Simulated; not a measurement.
# CrRu3: a trial structure relaxed, part 3 of 3

Where does CrRu3 go from the start given, A15 type (Pm-3n, No. 223)?

DFT PBE, scalar-relativistic, plane waves, PAW.

## (4) The relaxation

Input file input.yaml:

```yaml
crystal:
  lattice:
    - [4.7791722021, 0.0, 0.0]
    - [0.0, 4.7791722021, 0.0]
    - [0.0, 0.0, 4.7791722021]
  atoms:
    - { symbol: Cr, position: [0.0, 0.0, 0.0] }
    - { symbol: Cr, position: [0.5, 0.5, 0.5] }
    - { symbol: Ru, position: [0.0, 0.5, 0.25] }
    - { symbol: Ru, position: [0.0, 0.5, 0.75] }
    - { symbol: Ru, position: [0.25, 0.0, 0.5] }
    - { symbol: Ru, position: [0.75, 0.0, 0.5] }
    - { symbol: Ru, position: [0.5, 0.75, 0.0] }
    - { symbol: Ru, position: [0.5, 0.25, 0.0] }
basis:
  ecutwfc: 420
kpoints:
  mp_grid: { grid: [8, 8, 8] }
hamiltonian:
  xc: pbe
scf:
  occupations: { method: gaussian, width: 0.1 }
output:
  forces: true
  stress: true
  eigenvalues: true
relax:
  adjacent_minimum: "off"
  f_tol: 0.01
  max_steps: 80
  cell: { stress_tol: 0.05 }
```

Command:

```
$ dft run input.yaml --threads 1 --pin off --max-ram 2560MiB --backend cpu --events-out ev --progress --plain --runs-dir out
```

Output:

```text
Warning: RAYON_NUM_THREADS=1 ignored (pool sized by the plan → 1); use --threads N
Engine: dft, aarch64-unknown-linux-gnu
Pseudopotentials: kind: paw
Pseudopotential: Cr, paw, valence charge 14, recommended cutoff 420 eV (normal), Cr.paw
Pseudopotential: Ru, paw, valence charge 16, recommended cutoff 420 eV (normal), Ru.paw
Functional definition: PBE
  parameter kappa = 0.804
  parameter beta = 0.06672455060314922
  exchange = pbe_x(kappa = kappa, mu = beta*pi^2/3)
  correlation = pbe_c(beta = beta)
Crystal: 8 atoms, lattice volume = 109.159 Å³
Basis set: ecut = 420 eV, 2103 PW (Γ), exchange–correlation on 64×64×64 points (8 copies of the dense FFT grid, shifted against one another)
Bands: 75, of which v1, the nominal top of the filled ones, is band 62 counted from 1 (61 counted from 0)
Symmetry: 48 space group operations
Space group: Pm-3n (ITA 223), of the structure as read, at distance tolerance 4.8e-5 Å
k-points: 35 of 512
Non-local potential: Cr, projectors of the file, l = 0: 3, l = 1: 2, l = 2: 3, l = 3: 1
Non-local potential: Ru, projectors of the file, l = 0: 3, l = 1: 2, l = 2: 2, l = 3: 1
PAW form: soft (Blöchl's): semilocal exchange-correlation on the pseudo side does not see the compensation charge
PAW one-centre angular grid: Cr, 590 points (default); XC on 64 Gauss nodes
PAW one-centre angular grid: Ru, 590 points (default); XC on 64 Gauss nodes
Initial density: superposition of atomic densities (neutral atoms: chi_scale 0, normalization atom), corrected by the library's trained network
Initial wavefunctions: pseudopotential atomic-orbital guess
Functional: x = pbe(κ = 0.804, μ = 0.2195149727645171), c = pbe(β = 0.06672455060314922)
SCF iter   1: F=—  HF=-42025.014513 eV  |F-HF|=—  |Δ(HF+E_count)|=         —  Δρ=1.59e-2  dr2=1.91e-1  ethr=1.77e-3  ⟨swp⟩=4.8  Hψ=7708  notcnv=0
preconditioner: auto → Kerker (q_TF=auto, 2.787 Å⁻¹)  [metal: Δε(μ)=0.024 eV  Ē_g=4.134 eV  σ=0.100 eV  W_gap=0.13  n_scr=32 (ndim 8)  ℏωp=27.5 eV  f_vac=0.000  D(μ)=7.72/eV (n_scr^D=80)]
SCF iter   2: F=—  HF=-42025.007884 eV  |F-HF|=—  |Δ(HF+E_count)|=   6.63e-3  Δρ=7.56e-3  dr2=4.23e-2  ethr=1.54e-4  ⟨swp⟩=1.0  Hψ=3045  notcnv=0
SCF iter   3: F=—  HF=-42025.004704 eV  |F-HF|=—  |Δ(HF+E_count)|=   3.18e-3  Δρ=1.04e-3  dr2=1.25e-3  ethr=3.42e-5  ⟨swp⟩=1.1  Hψ=2555  notcnv=0
SCF iter   4: F=—  HF=-42025.004679 eV  |F-HF|=—  |Δ(HF+E_count)|=   2.44e-5  Δρ=2.04e-4  dr2=2.59e-5  ethr=1.01e-6  ⟨swp⟩=2.1  Hψ=4153  notcnv=0
SCF iter   5: F=—  HF=-42025.004573 eV  |F-HF|=—  |Δ(HF+E_count)|=   1.06e-4  Δρ=5.97e-5  dr2=4.78e-6  ethr=2.09e-8  ⟨swp⟩=2.1  Hψ=4554  notcnv=0
SCF iter   6: F=—  HF=-42025.004573 eV  |F-HF|=—  |Δ(HF+E_count)|=   3.21e-7  Δρ=1.89e-5  dr2=3.16e-7  ethr=3.86e-9  ⟨swp⟩=1.0  Hψ=2552  notcnv=0
SCF iter   7: F=-42025.004573 eV  HF=-42025.004573 eV  |F-HF|=3.49e-8  |Δ(HF+E_count)|=  8.00e-11  Δρ=5.30e-6  dr2=3.84e-8  ethr=8.06e-11  ⟨swp⟩=6.9  Hψ=8081  notcnv=0
SCF 1 converged in 7 iterations: F = -42025.004573 eV  dr2 = 3.84e-8
relax step   1: F+E_penalty+E_count = -42025.00457258 eV  Δ(F+E_penalty+E_count) = +0.000e0 eV  max|allowed force component| = 1.559e-17 eV/Å  Δτ_max = 0.0000 Å  P = +0.531 GPa  Ω = 109.159 Å³  (7 SCF iters, dr2 threshold 1.00e-7 eV, accepted)
Crystal: 8 atoms, lattice volume = 109.532 Å³
Initial density: handed on by an earlier stage of this run
Initial wavefunctions: those handed on with the density
iter 1 solved again at ethr=1.05e-6 eV; its pass at ethr=3.10e-3 eV (dr2=1.31e-3 eV) is discarded
SCF iter   1: F=—  HF=-42025.004737 eV  |F-HF|=—  |Δ(HF+E_count)|=         —  Δρ=8.53e-4  dr2=1.29e-3  ethr=1.05e-6  ⟨swp⟩=2.9  Hψ=9800  notcnv=0
preconditioner: auto → Kerker (q_TF=auto, 2.785 Å⁻¹)  [metal: Δε(μ)=0.025 eV  Ē_g=4.128 eV  σ=0.100 eV  W_gap=0.14  n_scr=32 (ndim 8)  ℏωp=27.5 eV  f_vac=0.000  D(μ)=7.39/eV (n_scr^D=80)]
SCF iter   2: F=—  HF=-42025.004679 eV  |F-HF|=—  |Δ(HF+E_count)|=   5.79e-5  Δρ=4.16e-4  dr2=3.20e-4  ethr=1.04e-6  ⟨swp⟩=1.0  Hψ=2625  notcnv=0
SCF iter   3: F=—  HF=-42025.004528 eV  |F-HF|=—  |Δ(HF+E_count)|=   1.51e-4  Δρ=5.77e-5  dr2=5.88e-6  ethr=2.58e-7  ⟨swp⟩=1.0  Hψ=2625  notcnv=0
iter 4 did not close the SCF: its close was put off for the readings that it lacked (scf_convergence_deferred on its scf_iter line)
SCF iter   4: F=-42025.004527 eV  HF=-42025.004527 eV  |F-HF|=7.14e-9  |Δ(HF+E_count)|=   5.07e-7  Δρ=8.35e-6  dr2=4.81e-8  ethr=4.75e-9  ⟨swp⟩=1.5  Hψ=2754  notcnv=0
iter 5 did not close the SCF: its close was put off for the readings that it lacked (scf_convergence_deferred on its scf_iter line)
SCF iter   5: F=-42025.004527 eV  HF=-42025.004527 eV  |F-HF|=1.61e-8  |Δ(HF+E_count)|=  2.91e-11  Δρ=3.73e-6  dr2=1.95e-8  ethr=3.88e-11  ⟨swp⟩=2.0  Hψ=4463  notcnv=0
SCF iter   6: F=-42025.004527 eV  HF=-42025.004527 eV  |F-HF|=1.24e-10  |Δ(HF+E_count)|=  2.91e-10  Δρ=5.52e-7  dr2=3.10e-10  ethr=1.58e-11  ⟨swp⟩=2.0  Hψ=5679  notcnv=0
SCF 2 converged in 6 iterations: F = -42025.004527 eV  dr2 = 3.10e-10
relax step   2: F+E_penalty+E_count = -42025.00452715 eV  Δ(F+E_penalty+E_count) = +4.543e-5 eV  max|allowed force component| = 6.765e-17 eV/Å  Δτ_max = 0.0000 Å  P = -0.412 GPa  Ω = 109.532 Å³  energy of the carried Pulay correction = -1.811e-4 eV  (6 SCF iters, dr2 threshold 7.05e-7 eV, accepted)
Crystal: 8 atoms, lattice volume = 109.369 Å³
iter 1 solved again at ethr=2.07e-7 eV; its pass at ethr=3.10e-3 eV (dr2=2.57e-4 eV) is discarded
SCF iter   1: F=—  HF=-42025.004952 eV  |F-HF|=—  |Δ(HF+E_count)|=         —  Δρ=3.75e-4  dr2=2.49e-4  ethr=2.07e-7  ⟨swp⟩=2.9  Hψ=9684  notcnv=0
preconditioner: auto → Kerker (q_TF=auto, 2.786 Å⁻¹)  [metal: Δε(μ)=0.022 eV  Ē_g=4.137 eV  σ=0.100 eV  W_gap=0.12  n_scr=32 (ndim 8)  ℏωp=27.5 eV  f_vac=0.000  D(μ)=7.40/eV (n_scr^D=80)]
SCF iter   2: F=—  HF=-42025.004820 eV  |F-HF|=—  |Δ(HF+E_count)|=   1.32e-4  Δρ=1.81e-4  dr2=6.08e-5  ethr=2.01e-7  ⟨swp⟩=1.0  Hψ=2625  notcnv=0
SCF iter   3: F=—  HF=-42025.004817 eV  |F-HF|=—  |Δ(HF+E_count)|=   3.08e-6  Δρ=2.55e-5  dr2=1.14e-6  ethr=4.91e-8  ⟨swp⟩=1.0  Hψ=2625  notcnv=0
iter 4 did not close the SCF: its close was put off for the readings that it lacked (scf_convergence_deferred on its scf_iter line)
SCF iter   4: F=-42025.004817 eV  HF=-42025.004817 eV  |F-HF|=1.40e-9  |Δ(HF+E_count)|=   9.87e-8  Δρ=3.54e-6  dr2=9.02e-9  ethr=9.20e-10  ⟨swp⟩=1.5  Hψ=2755  notcnv=0
iter 5 did not close the SCF: its close was put off for the readings that it lacked (scf_convergence_deferred on its scf_iter line)
SCF iter   5: F=-42025.004817 eV  HF=-42025.004817 eV  |F-HF|=2.19e-9  |Δ(HF+E_count)|=  8.73e-11  Δρ=1.41e-6  dr2=2.80e-9  ethr=7.27e-12  ⟨swp⟩=2.0  Hψ=4606  notcnv=0
SCF iter   6: F=-42025.004817 eV  HF=-42025.004817 eV  |F-HF|=7.28e-12  |Δ(HF+E_count)|=  3.64e-11  Δρ=2.38e-7  dr2=6.16e-11  ethr=2.26e-12  ⟨swp⟩=2.0  Hψ=5659  notcnv=0
SCF 3 converged in 6 iterations: F = -42025.004817 eV  dr2 = 6.16e-11
relax step   3: F+E_penalty+E_count = -42025.00481713 eV  Δ(F+E_penalty+E_count) = -2.900e-4 eV  max|allowed force component| = 5.320e-17 eV/Å  Δτ_max = 0.0000 Å  P = -0.001 GPa  Ω = 109.369 Å³  energy of the carried Pulay correction = -1.019e-4 eV  (6 SCF iters, dr2 threshold 4.24e-7 eV, accepted)
Initial wavefunctions: pseudopotential atomic-orbital guess (no wavefunctions were taken with the density)
iter 1 solved again at ethr=8.71e-8 eV; its pass at ethr=3.10e-3 eV (dr2=1.08e-4 eV) is discarded
SCF iter   1: F=—  HF=-42025.005062 eV  |F-HF|=—  |Δ(HF+E_count)|=         —  Δρ=6.95e-6  dr2=1.48e-8  ethr=8.71e-8  ⟨swp⟩=3.0  Hψ=15403  notcnv=0
eigensolver tolerance schedule: the retry pair's looser diagonalisation over-reported the residual by 7312.64 of it (diagonalisation noise at 0.26 of the residual, at the tolerance the schedule requests for it); recorded, not acted on — ethr = c·dr2/N_el stays at c = 1.0e-1
preconditioner: auto → Kerker (q_TF=auto, 2.786 Å⁻¹)  [metal: Δε(μ)=0.023 eV  Ē_g=4.137 eV  σ=0.100 eV  W_gap=0.13  n_scr=32 (ndim 8)  ℏωp=27.5 eV  f_vac=0.000  D(μ)=7.39/eV (n_scr^D=80)]
SCF iter   2: F=—  HF=-42025.004939 eV  |F-HF|=—  |Δ(HF+E_count)|=   1.23e-4  Δρ=4.10e-6  dr2=3.72e-9  ethr=1.19e-11  ⟨swp⟩=3.0  Hψ=6644  notcnv=0
SCF iter   3: F=—  HF=-42025.004939 eV  |F-HF|=—  |Δ(HF+E_count)|=  2.76e-10  Δρ=1.92e-6  dr2=1.05e-9  ethr=3.00e-12  ⟨swp⟩=1.1  Hψ=2629  notcnv=0
iter 4 did not close the SCF: its close was put off for the readings that it lacked (scf_convergence_deferred on its scf_iter line)
SCF iter   4: F=-42025.004939 eV  HF=-42025.004939 eV  |F-HF|=0.00e0  |Δ(HF+E_count)|=  6.55e-11  Δρ=2.08e-7  dr2=1.39e-11  ethr=1.00e-12  ⟨swp⟩=1.1  Hψ=2689  notcnv=0
iter 5 did not close the SCF: its close was put off for the readings that it lacked (scf_convergence_deferred on its scf_iter line)
SCF iter   5: F=-42025.004939 eV  HF=-42025.004939 eV  |F-HF|=7.28e-12  |Δ(HF+E_count)|=    0.00e0  Δρ=7.28e-8  dr2=1.80e-12  ethr=1.00e-12  ⟨swp⟩=1.0  Hψ=2625  notcnv=0
iter 6 did not close the SCF: its close was put off for the readings that it lacked (scf_convergence_deferred on its scf_iter line)
SCF iter   6: F=-42025.004939 eV  HF=-42025.004939 eV  |F-HF|=0.00e0  |Δ(HF+E_count)|=  7.28e-12  Δρ=2.38e-8  dr2=2.32e-13  ethr=1.00e-12  ⟨swp⟩=1.0  Hψ=2625  notcnv=0
iter 7 did not close the SCF: its close was put off for the readings that it lacked (scf_convergence_deferred on its scf_iter line)
SCF iter   7: F=-42025.004939 eV  HF=-42025.004939 eV  |F-HF|=1.46e-11  |Δ(HF+E_count)|=    0.00e0  Δρ=3.11e-9  dr2=5.13e-15  ethr=1.00e-12  ⟨swp⟩=1.0  Hψ=2625  notcnv=0
SCF iter   8: F=-42025.004939 eV  HF=-42025.004939 eV  |F-HF|=1.46e-11  |Δ(HF+E_count)|=  1.46e-11  Δρ=5.92e-10  dr2=4.37e-16  ethr=1.00e-12  ⟨swp⟩=1.2  Hψ=5418  notcnv=0
SCF 4 converged in 8 iterations: F = -42025.004939 eV  dr2 = 4.37e-16
relax step   4: F+E_penalty+E_count = -42025.00493867 eV  Δ(F+E_penalty+E_count) = -1.215e-4 eV  max|allowed force component| = 5.197e-17 eV/Å  Δτ_max = 0.0000 Å  P = -0.003 GPa  Ω = 109.369 Å³  stress off target by 2.70e-3 GPa  SCF on the basis re-selected at this cell (its energy is not comparable with the rows above)  (8 SCF iters)
basis re-selected at this cell: Δ(F+E_penalty+E_count) = -1.215e-4 eV, ΔP = -0.001 GPa vs the last step (what re-selecting the basis moved, of the pressure what is left beyond the Pulay correction that the steps carried, after the strain that the cell walked since its last selection, with what the two solves' SCF thresholds leave and, on support functions, any second-order correction that the steps lacked; it is no measure of the basis error at this ecutwfc). This SCF's stress stands 2.70e-3 GPa from its target on what of the cell is left free (relax.cell.stress_tol is 5.00e-2 GPa) and its largest allowed force component is 5.20e-17 eV/Å (relax.f_tol is 1.00e-2 eV/Å): within both
SCF converged after 8 iterations
Free energy (F): -42025.004939 eV
Harris-Foulkes:  -42025.004939 eV  (|F-HF|=1.46e-11)
Internal energy: -42024.968000 eV  (E = F + TS)
E sigma→0 (E₀):  -42024.986469 eV
Entropy (-TS):   -0.036939 eV (-4.617 meV/atom)
Fermi energy:    21.574851 eV
--- Per-component energies (eV) ---
  E_band       = -734.531616
  E_kinetic    = 3768.960552
  E_local      = -10342.261335  (includes V_loc(G=0)·N_el)
  E_nonlocal   = 2218.789681
  E_hartree    = 3609.009492
  E_xc         = -1420.977173
  E_vxc        = -1789.396683  (∫ρ·V_xc dr)
  E_paw        = -23154.501892  (= ΣΔE_a)
  E_vpaw       = -1808.642255  (= ΣTr[D̂ρ^β])
  E_aug_tail   = -0.000557  (compensation charges beyond the density's cutoff)
  E_ewald      = -16703.986766
  E_smearing   = -0.036939  (= −TS)
  E_closure    = -0.000000  (closes the sum)
  Σ components = -42025.004939   (vs F -42025.004939, Δ=0.00e0)
--- Forces (eV/Å), atoms counted from 1 ---
  atom   1  Cr     0.00000000     0.00000000     0.00000000
  atom   2  Cr     0.00000000     0.00000000     0.00000000
  atom   3  Ru    -0.00000000    -0.00000000     0.00000000
  atom   4  Ru     0.00000000     0.00000000    -0.00000000
  atom   5  Ru    -0.00000000     0.00000000     0.00000000
  atom   6  Ru     0.00000000    -0.00000000    -0.00000000
  atom   7  Ru     0.00000000    -0.00000000     0.00000000
  atom   8  Ru    -0.00000000     0.00000000    -0.00000000
  max |Σ_I F_I| component: 1.14e-17 eV/Å
--- Stress (GPa, compression-positive) ---
       -0.002703       0.000000      -0.000000
        0.000000      -0.002703      -0.000000
       -0.000000      -0.000000      -0.002703
  P = ⅓ Tr σ = -0.0027 GPa (-0.027 kbar)
--- Band table (eV; the first three rows and the last of 35) ---
  k-point 0: bands = ["-51.5476", "-51.4852", "-51.4852", "-51.2818", "-51.2818", "-51.2818", "-50.2402", "-50.2352", "-22.3684", "-22.3684", "-22.2464", "-21.8321", "-21.8321", "-21.8321", "-21.6835", "-21.6835", "-21.6835", "-21.3207", "-21.3207", "-21.3207", "-21.2751", "-21.2751", "-21.2751", "-21.1894", "-21.1894", "-21.1894", "-21.1812", "-21.1812", "-21.1812", "-20.7735", "-20.7735", "-20.7735", "13.7162", "15.7865", "15.7865", "16.2190", "16.2190", "16.2190", "16.4450", "16.8302", "17.4754", "17.4754", "17.4754", "17.8176", "17.9961", "17.9961", "17.9961", "18.6298", "18.6298", "19.5711", "19.5711", "19.5711", "19.9806", "19.9806", "20.7484", "20.7484", "20.7484", "21.0779", "21.0779", "21.0779", "21.3209", "21.3209", "21.3209", "21.9409", "21.9409", "21.9968", "21.9968", "22.7809", "22.7809", "22.7809", "23.2647", "23.2647", "23.2647", "25.5841", "25.5841"]
  k-point 1: bands = ["-51.5433", "-51.4868", "-51.4794", "-51.2904", "-51.2818", "-51.2818", "-50.2402", "-50.2355", "-22.3699", "-22.3401", "-22.2263", "-21.8292", "-21.8292", "-21.8097", "-21.6901", "-21.6901", "-21.6679", "-21.3332", "-21.3332", "-21.3285", "-21.2719", "-21.2615", "-21.2615", "-21.2044", "-21.1927", "-21.1875", "-21.1875", "-21.1800", "-21.1800", "-20.8359", "-20.7740", "-20.7740", "13.8496", "15.7305", "15.9086", "16.0817", "16.2704", "16.2704", "16.5079", "17.1255", "17.2962", "17.5179", "17.5179", "17.8304", "17.8875", "17.8875", "17.9985", "18.5380", "18.7536", "19.3030", "19.6492", "19.6492", "20.0243", "20.1808", "20.4987", "20.4987", "20.7955", "20.7971", "21.2336", "21.2336", "21.2891", "21.3891", "21.3891", "21.8435", "21.9106", "21.9851", "22.3064", "22.8370", "22.8370", "22.8553", "23.1520", "23.1520", "23.2688", "24.6174", "25.6075"]
  k-point 2: bands = ["-51.5327", "-51.4916", "-51.4614", "-51.3146", "-51.2818", "-51.2818", "-50.2399", "-50.2363", "-22.3715", "-22.3241", "-22.1021", "-21.8223", "-21.8223", "-21.7461", "-21.7044", "-21.7044", "-21.6280", "-21.3559", "-21.3559", "-21.3510", "-21.2688", "-21.2626", "-21.2361", "-21.2361", "-21.2020", "-21.1854", "-21.1854", "-21.1759", "-21.1759", "-21.0112", "-20.7752", "-20.7752", "14.2299", "15.5936", "16.0000", "16.0336", "16.4052", "16.4052", "16.8647", "16.9865", "17.4208", "17.5821", "17.5821", "17.7078", "17.7078", "17.8656", "18.0003", "18.3513", "19.0129", "19.0588", "19.8196", "19.8196", "20.0890", "20.1632", "20.1632", "20.3412", "20.3827", "20.9317", "21.0697", "21.0697", "21.2246", "21.6425", "21.7357", "21.7357", "21.8137", "21.9943", "22.7530", "22.8336", "22.8336", "22.9995", "23.1548", "23.1548", "23.1893", "23.2736", "25.5834"]
  k-point 34: bands = ["-51.3943", "-51.3943", "-51.3943", "-51.3943", "-51.3943", "-51.3943", "-50.2404", "-50.2404", "-21.7644", "-21.7644", "-21.7644", "-21.7644", "-21.7644", "-21.7644", "-21.4972", "-21.4972", "-21.4587", "-21.4587", "-21.4587", "-21.4587", "-21.4587", "-21.4587", "-21.2694", "-21.2694", "-21.2694", "-21.2694", "-21.2694", "-21.2694", "-21.2413", "-21.2413", "-21.2413", "-21.2413", "16.8807", "16.8807", "16.8807", "16.8807", "16.8807", "16.8807", "17.2768", "17.2768", "18.0004", "18.0004", "18.0004", "18.0004", "18.0282", "18.0282", "18.0282", "18.0282", "18.0282", "18.0282", "19.2576", "19.2576", "19.2576", "19.2576", "19.2576", "19.2576", "20.9251", "20.9251", "20.9251", "20.9251", "20.9251", "20.9251", "22.4425", "22.4425", "22.4425", "22.4425", "22.4425", "22.4425", "22.7912", "22.7912", "22.7912", "22.7912", "23.8306", "23.8306", "23.8306"]
--- Relaxed structure (3 steps of the walk, 3 accepted, 1 SCFs on fresh bases) ---
  F+E_penalty+E_count = -42025.00493867 eV   max|allowed force component| = 5.197e-17 eV/Å   (the final SCF, on the basis selected at the relaxed cell)
  cell:  # Å, volume = 109.3685 Å³
    - [4.782233603720547, -1.223767985496056e-34, -8.024708101613481e-36]
    - [-1.223767985496056e-34, 4.782233603720547, -8.024708101613482e-36]
    - [1.2037062152420224e-34, 0.0, 4.782233603720547]
  atoms:
    - { symbol: Cr, position: [7.9560481034541e-36, -5.562018789554061e-36, 6.034265667912425e-37] }
    - { symbol: Cr, position: [0.5, 0.5, 0.5] }
    - { symbol: Ru, position: [-1.2265300868474175e-36, 0.5, 0.25] }
    - { symbol: Ru, position: [3.810769948975125e-36, 0.5, 0.75] }
    - { symbol: Ru, position: [0.25, 9.549881317913579e-36, 0.5] }
    - { symbol: Ru, position: [0.75, 1.4587181353736123e-35, 0.5] }
    - { symbol: Ru, position: [0.5, 0.75, 4.984828160449396e-37] }
    - { symbol: Ru, position: [0.5, 0.25, 4.984828160449396e-37] }
```

Wall time 79 s (1 thread of Arm Neoverse V1, shared host); peak memory 0.52 GiB.

Relaxation path:

| step | E - E(step 1) (eV/cell) | largest force component (eV/Å) | pressure (GPa) | volume (Å³) |
| --- | --- | --- | --- | --- |
| 1 | 0.0000 | 0.0000 | 0.53 | 109.16 |
| 2 | 0.0000 | 0.0000 | -0.41 | 109.53 |
| 3 | -0.0002 | 0.0000 | 0.00 | 109.37 |
| 4 | -0.0004 | 0.0000 | 0.00 | 109.37 |

Step 1 is the start. Step 4 repeats the geometry before it on a plane-wave basis chosen anew for that cell, so its energy need not be comparable with the rows above.

|  | before | after | change |
| --- | --- | --- | --- |
| a (Å) | 4.779 | 4.782 | +0.1 % |
| b (Å) | 4.779 | 4.782 | +0.1 % |
| c (Å) | 4.779 | 4.782 | +0.1 % |
| volume (Å³/atom) | 13.64 | 13.67 | +0.2 % |
| shortest distance (Å) | 2.390 | 2.391 | +0.1 % |
| space group (0.01 Å) | Pm-3n | Pm-3n | same |

Forces and stress were held to the start's 48 operations: a distortion of lower symmetry was not tested.

## (5) Results

This closing draws on all 3 parts. Changes of volume or cell count from the first structure of part 1.

Formation energies count from the elements, computed with the same settings in runs not shown here.

```
                          quantity                                                                      value
                              cell  a = 4.782 Å, b = 4.782 Å, c = 4.782 Å, α = 90.00°, β = 90.00°, γ = 90.00°
                       space group                                                            Pm-3n (No. 223)
                            volume                                                              13.67 Å³/atom
                   gap on the mesh                                                               none (metal)
formation energy from the elements                                                             +0.332 eV/atom
```

**Reading.** The space group stayed Pm-3n, and from the first guess the volume went from 13.12 to 13.67 Å³/atom. The formation energy of +0.33 eV/atom is positive, so the elements lie lower than this structure; another structure of the compound can lie lower. A spin-polarised run here lost its starting moments, which speaks against magnetism, though one start doesn't rule it out.
